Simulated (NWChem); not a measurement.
# SiICl3 (SMILES Cl[Si](Cl)(Cl)I) at 3 levels

Aim: a comparison of 3 runs (HF/STO-3G, HF/3-21G, MP2/3-21G) of SiICl3. Input form: an ASE script.

The calculation is run with NWChem 7.3.0.

**1. Starting point**

The species is SiICl3 (5 atoms), meant as a singlet with charge 0. As SMILES, `Cl[Si](Cl)(Cl)I`. Geometry: relaxed at PBE0-D4/def2-TZVP.

Bond lengths: Cl1–Si2 2.027 Å, Si2–Cl3 2.027 Å, Si2–Cl4 2.027 Å, Si2–I5 2.410 Å. Angles: Cl1–Si2–Cl3 108.9°, Cl1–Si2–Cl4 108.9°, Cl1–Si2–I5 110.0°, Cl3–Si2–Cl4 108.9°, Cl3–Si2–I5 110.0°, Cl4–Si2–I5 110.0°.

**2. Energy and gradient at HF/STO-3G (run 1)**

run.py reads:

```python
from ase import Atoms
from ase.calculators.nwchem import NWChem

atoms = Atoms(['Cl', 'Si', 'Cl', 'Cl', 'I'], positions=[
    [-0.814600, -0.356200, 1.837700],
    [0.001200, -0.078500, 0.002900],
    [1.778200, -1.050400, -0.079700],
    [-1.241500, -0.862100, -1.393900],
    [0.326800, 2.273600, -0.408400],
])

calc = NWChem(
    label='calc',
    theory='scf',
    memory='2200 mb',
    basis='STO-3G',
    basispar='spherical bse',
    scf={'nopen': '0', 'rhf': None, 'thresh': '1e-08', 'maxiter': '80', 'print': 'low'},
)
atoms.calc = calc

forces = atoms.get_forces()
print(f"energy = {atoms.get_potential_energy():.6f} eV")
print("forces (eV/A):")
for s, f in zip(atoms.symbols, forces):
    print(f"{s:2s} {f[0]:10.5f} {f[1]:10.5f} {f[2]:10.5f}")
```

On the command line:

```bash
$ export ASE_NWCHEM_COMMAND="nwchem PREFIX.nwi > PREFIX.nwo"
$ python run.py
```

What it wrote:

```text
energy = -231303.104399 eV
forces (eV/A):
Cl   -0.62205   -0.34103    1.38037
Si    0.18296    1.32818   -0.23361
Cl    1.29517   -0.85427   -0.03733
Cl   -0.93665   -0.71451   -1.00782
I     0.08053    0.58158   -0.10161
```

The calculator wrote calc.nwi:

```
title "calc"

permanent_dir calc

scratch_dir calc

start calc

geometry units angstrom nocenter noautosym noautoz
  Cl -8.1459999999999999e-01 -3.5620000000000002e-01 1.8376999999999999e+00
  Si 1.1999999999999999e-03 -7.8500000000000000e-02 2.8999999999999998e-03
  Cl 1.7782000000000000e+00 -1.0504000000000000e+00 -7.9699999999999993e-02
  Cl -1.2415000000000000e+00 -8.6209999999999998e-01 -1.3938999999999999e+00
  I  3.2679999999999998e-01 2.2736000000000001e+00 -4.0839999999999999e-01
end

memory 2200 mb

basis spherical bse noprint
   * library STO-3G
end

scf
  nopen 0
  rhf
  thresh 1e-08
  maxiter 80
  print low
end

task scf gradient
```

calc.nwo:

```text
Northwest Computational Chemistry Package (NWChem) 7.3.0
             --------------------------------------------------------

           Job information
           ---------------

    nwchem branch   = 7.3.0
    use scalapack   = T
    input           = calc.nwi
    prefix          = calc.
    data base       = calc/calc.db
    status          = startup
    nproc           =        1

           Memory information
           ------------------

    heap     =     72089594 doubles =      550.0 Mbytes
    stack    =     72089599 doubles =      550.0 Mbytes
    global   =    144179200 doubles =     1100.0 Mbytes (distinct from heap & stack)
    total    =    288358393 doubles =     2200.0 Mbytes
    verify   = yes
    hardfail = no

[... 37 lines left out ...]
            Nuclear Dipole moment (a.u.)
[... 64 lines left out ...]
       Final RHF  results
[... 2 lines left out ...]
         Total SCF energy =  -8500.232373024422
      One-electron energy = -13483.386455361060
      Two-electron energy =   4101.995611539414
 Nuclear repulsion energy =    881.158470797223

        Time for solution =      6.9s

                              NWChem Gradients Module
                              -----------------------

                         RHF ENERGY GRADIENTS

    atom               coordinates                        gradient
                 x          y          z           x          y          z
   1 Cl     -1.539371  -0.673120   3.472749    0.012097   0.006632  -0.026844
   2 Si      0.002268  -0.148343   0.005480   -0.003558  -0.025829   0.004543
   3 Cl      3.360311  -1.984968  -0.150611   -0.025187   0.016613   0.000726
   4 Cl     -2.346095  -1.629133  -2.634089    0.018215   0.013895   0.019599
   5 I       0.617562   4.296481  -0.771764   -0.001566  -0.011310   0.001976

 Task  times  cpu:        9.8s     wall:        9.8s
 Total times  cpu:        9.8s     wall:        9.8s
```

Run time: 11 s. Hardware: 1 thread of Intel Xeon Platinum 8559C (Emerald Rapids), shared host; peak memory 0.1 GiB.

**3. Energy and forces at HF/3-21G (run 2)**

run.py reads:

```python
from ase import Atoms
from ase.calculators.nwchem import NWChem

mol = Atoms(['Cl', 'Si', 'Cl', 'Cl', 'I'], positions=[
    [-0.814600, -0.356200, 1.837700],
    [0.001200, -0.078500, 0.002900],
    [1.778200, -1.050400, -0.079700],
    [-1.241500, -0.862100, -1.393900],
    [0.326800, 2.273600, -0.408400],
])

calc = NWChem(
    label='calc',
    theory='scf',
    memory='2200 mb',
    basis='3-21G',
    basispar='spherical bse',
    scf={'nopen': '0', 'rhf': None, 'thresh': '1e-08', 'maxiter': '80', 'print': 'low'},
)
mol.calc = calc

forces = mol.get_forces()
e = mol.get_potential_energy()
print(f"E = {e:.6f} eV")
print("forces (eV/A):")
for s, f in zip(mol.symbols, forces):
    print(f"{s:2s} {f[0]:10.5f} {f[1]:10.5f} {f[2]:10.5f}")
```

On the command line:

```bash
$ export ASE_NWCHEM_COMMAND="nwchem PREFIX.nwi > PREFIX.nwo"
$ python run.py
```

What it wrote:

```text
E = -232568.096078 eV
forces (eV/A):
Cl   -0.99507   -0.38711    2.23079
Si    0.13303    0.96632   -0.17005
Cl    2.14497   -1.22780   -0.09112
Cl   -1.51109   -0.99929   -1.68150
I     0.22816    1.64787   -0.28807
```

The calculator wrote calc.nwi:

```
title "calc"

permanent_dir calc

scratch_dir calc

start calc

geometry units angstrom nocenter noautosym noautoz
  Cl -8.1459999999999999e-01 -3.5620000000000002e-01 1.8376999999999999e+00
  Si 1.1999999999999999e-03 -7.8500000000000000e-02 2.8999999999999998e-03
  Cl 1.7782000000000000e+00 -1.0504000000000000e+00 -7.9699999999999993e-02
  Cl -1.2415000000000000e+00 -8.6209999999999998e-01 -1.3938999999999999e+00
  I  3.2679999999999998e-01 2.2736000000000001e+00 -4.0839999999999999e-01
end

memory 2200 mb

basis spherical bse noprint
   * library 3-21G
end

scf
  nopen 0
  rhf
  thresh 1e-08
  maxiter 80
  print low
end

task scf gradient
```

calc.nwo:

```text
Northwest Computational Chemistry Package (NWChem) 7.3.0
             --------------------------------------------------------

           Job information
           ---------------

    nwchem branch   = 7.3.0
    use scalapack   = T
    input           = calc.nwi
    prefix          = calc.
    data base       = calc/calc.db
    status          = startup
    nproc           =        1

           Memory information
           ------------------

    heap     =     72089594 doubles =      550.0 Mbytes
    stack    =     72089599 doubles =      550.0 Mbytes
    global   =    144179200 doubles =     1100.0 Mbytes (distinct from heap & stack)
    total    =    288358393 doubles =     2200.0 Mbytes
    verify   = yes
    hardfail = no

[... 37 lines left out ...]
            Nuclear Dipole moment (a.u.)
[... 64 lines left out ...]
       Final RHF  results
[... 2 lines left out ...]
         Total SCF energy =  -8546.719960155247
      One-electron energy = -13529.671249267711
      Two-electron energy =   4101.792818315239
 Nuclear repulsion energy =    881.158470797223

        Time for solution =      7.8s

                              NWChem Gradients Module
                              -----------------------

                         RHF ENERGY GRADIENTS

    atom               coordinates                        gradient
                 x          y          z           x          y          z
   1 Cl     -1.539371  -0.673120   3.472749    0.019351   0.007528  -0.043382
   2 Si      0.002268  -0.148343   0.005480   -0.002587  -0.018792   0.003307
   3 Cl      3.360311  -1.984968  -0.150611   -0.041713   0.023877   0.001772
   4 Cl     -2.346095  -1.629133  -2.634089    0.029386   0.019433   0.032700
   5 I       0.617562   4.296481  -0.771764   -0.004437  -0.032046   0.005602

 Task  times  cpu:       11.0s     wall:       11.0s
 Total times  cpu:       11.0s     wall:       11.0s
```

It took 12 s on 1 thread of Intel Xeon Platinum 8559C (Emerald Rapids), shared host; peak memory 0.1 GiB.

**4. Energy and forces at MP2/3-21G (run 3)**

run.py reads:

```python
from ase import Atoms
from ase.calculators.nwchem import NWChem

system = Atoms(['Cl', 'Si', 'Cl', 'Cl', 'I'], positions=[
    [-0.814600, -0.356200, 1.837700],
    [0.001200, -0.078500, 0.002900],
    [1.778200, -1.050400, -0.079700],
    [-1.241500, -0.862100, -1.393900],
    [0.326800, 2.273600, -0.408400],
])

calc = NWChem(
    label='input',
    theory='mp2',
    memory='2200 mb',
    basis='3-21G',
    basispar='spherical bse',
    scf={'nopen': '0', 'rhf': None, 'thresh': '1e-08', 'maxiter': '80'},
    mp2={'freeze': 'core 38', 'tight': None},
)
system.calc = calc

forces = system.get_forces()
print(f"energy = {system.get_potential_energy():.6f} eV")
print("forces (eV/A):")
for s, f in zip(system.symbols, forces):
    print(f"{s:2s} {f[0]:10.5f} {f[1]:10.5f} {f[2]:10.5f}")
```

On the command line:

```bash
$ export ASE_NWCHEM_COMMAND="nwchem PREFIX.nwi > PREFIX.nwo"
$ python run.py
```

What it wrote:

```text
energy = -232573.861687 eV
forces (eV/A):
Cl   -1.19988   -0.45457    2.69184
Si    0.16954    1.23027   -0.21618
Cl    2.59224   -1.46985   -0.11236
Cl   -1.82332   -1.19397   -2.03323
I     0.26143    1.88812   -0.33008
```

The calculator wrote input.nwi:

```
title "input"

permanent_dir input

scratch_dir input

start input

geometry units angstrom nocenter noautosym noautoz
  Cl -8.1459999999999999e-01 -3.5620000000000002e-01 1.8376999999999999e+00
  Si 1.1999999999999999e-03 -7.8500000000000000e-02 2.8999999999999998e-03
  Cl 1.7782000000000000e+00 -1.0504000000000000e+00 -7.9699999999999993e-02
  Cl -1.2415000000000000e+00 -8.6209999999999998e-01 -1.3938999999999999e+00
  I  3.2679999999999998e-01 2.2736000000000001e+00 -4.0839999999999999e-01
end

memory 2200 mb

basis spherical bse noprint
   * library 3-21G
end

scf
  nopen 0
  rhf
  thresh 1e-08
  maxiter 80
end
mp2
  freeze core 38
  tight
end

task mp2 gradient
```

input.nwo:

```text
Northwest Computational Chemistry Package (NWChem) 7.3.0
             --------------------------------------------------------

           Job information
           ---------------

    nwchem branch   = 7.3.0
    use scalapack   = T
    input           = input.nwi
    prefix          = input.
    data base       = input/input.db
    status          = startup
    nproc           =        1

           Memory information
           ------------------

    heap     =     72089594 doubles =      550.0 Mbytes
    stack    =     72089599 doubles =      550.0 Mbytes
    global   =    144179200 doubles =     1100.0 Mbytes (distinct from heap & stack)
    total    =    288358393 doubles =     2200.0 Mbytes
    verify   = yes
    hardfail = no

[... 117 lines left out ...]
 1-e energy   =  -13533.868289
[... 9 lines left out ...]
 Convergence threshold     :          1.000E-08
[... 15 lines left out ...]
         Total SCF energy =  -8546.719960155247
[... 2 lines left out ...]
 Nuclear repulsion energy =    881.158470797223
[... 386 lines left out ...]
 CPHF converged to   5.4D-07 in    9 iters
[... 98 lines left out ...]
  MP2 natural orbitals output to input/input.mp2nos
[... 3 lines left out ...]
    atom               coordinates                        gradient
                 x          y          z           x          y          z
   1 Cl     -1.539371  -0.673120   3.472749    0.023334   0.008840  -0.052348
   2 Si      0.002268  -0.148343   0.005480   -0.003297  -0.023925   0.004204
   3 Cl      3.360311  -1.984968  -0.150611   -0.050411   0.028584   0.002185
   4 Cl     -2.346095  -1.629133  -2.634089    0.035458   0.023219   0.039540
   5 I       0.617562   4.296481  -0.771764   -0.005084  -0.036718   0.006419

                 ----------------------------------------
                 |  Time  |  1-e(secs)   |  2-e(secs)   |
                 ----------------------------------------
                 |  CPU   |       0.00   |       3.01   |
                 ----------------------------------------
                 |  WALL  |       0.00   |       3.01   |
                 ----------------------------------------
 -----------------------
 Task  times  cpu:       22.1s     wall:       22.1s
 Total times  cpu:       22.1s     wall:       22.1s
```

It took 23 s on 1 thread of Intel Xeon Platinum 8559C (Emerald Rapids), shared host; peak memory 0.21 GiB.

**5. The series**

| run | level | module | frozen core orbitals | energy (Eh) | largest force (eV/Å) | wall time |
| --- | --- | --- | --- | --- | --- | --- |
| 1 | HF/STO-3G | scf | – | -8500.232373 | 1.552 | 11 s |
| 2 | HF/3-21G | scf | – | -8546.719960 | 2.473 | 12 s |
| 3 | MP2/3-21G | mp2 | 38 | -8546.931842 | 2.982 | 23 s |

**6. Results**

| quantity | value |
| --- | --- |
| run 3: total energy | -8546.93184 Eh |
| run 3: dipole moment (of the density that the program reports) | 1.56 D |
| run 3: HOMO energy (Hartree–Fock orbitals) | -11.34 eV |
| run 3: LUMO energy (Hartree–Fock orbitals) | 1.18 eV |
| run 3: HOMO–LUMO gap (Hartree–Fock orbitals) | 12.52 eV |
| run 3: correlation energy (38 core orbitals frozen) | -211.9 mEh |
| run 3: largest force on an atom | 2.982 eV/Å |

In words: In runs 1, 2, 3 relativity is left out where basis or elements ask for it. All runs together took 47 s, the longest 23 s.
